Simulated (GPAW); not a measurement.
## ZrB in GPAW: the effect of strain biaxial xy

ZrB:

```
Zr B
1.0
     0.00000    2.23200    2.32500
     2.23200    0.00000    2.32500
     2.23200    2.23200    0.00000
Zr B
1 1
Cartesian
  0.0000 0.0000 0.0000
  2.2320 2.2320 2.3250
```

Alike in all runs:

```yaml
Program: GPAW 26.7.0
Task: single point
Functional: PBEsol
Potentials_or_basis: PAW data sets generated in the run's folder for this functional
Cutoff: 800 eV
Basis: pw
k_mesh: 10 × 10 × 10
Occupations: fermi-dirac, width 0.05 eV
Spin: no spin polarisation
Maxiter: 150
```

| strain biaxial xy | pressure (GPa) |
| --- | --- |
| -0.04 | 54.1 |
| -0.02 | ? |
| -0.01 | 34.3 |
| 0 | 28.6 |
| 0.01 | 23.4 |
| 0.02 | 18.6 |
| 0.04 | 10.3 |

Q: What does the run with strain biaxial xy -0.02 give?

A: Pressure 40.4 GPa.

Worked out: A parabola through the other rows of the pressure, of slope -637 GPa per unit of strain biaxial xy there, gives 40.5 GPa, against the run's 40.4.

Caveats: the density grid can change from cell to cell, which puts small steps into energies and stress.

Runs at the PBE level aren't shown here.

Timing: 7 timed runs behind this (PBEsol single point; inputs of 2 atoms) took 23 to 46 s of wall time each (median 45 s), on one thread of Arm Neoverse V2. The hosts were shared, so the times are rough.
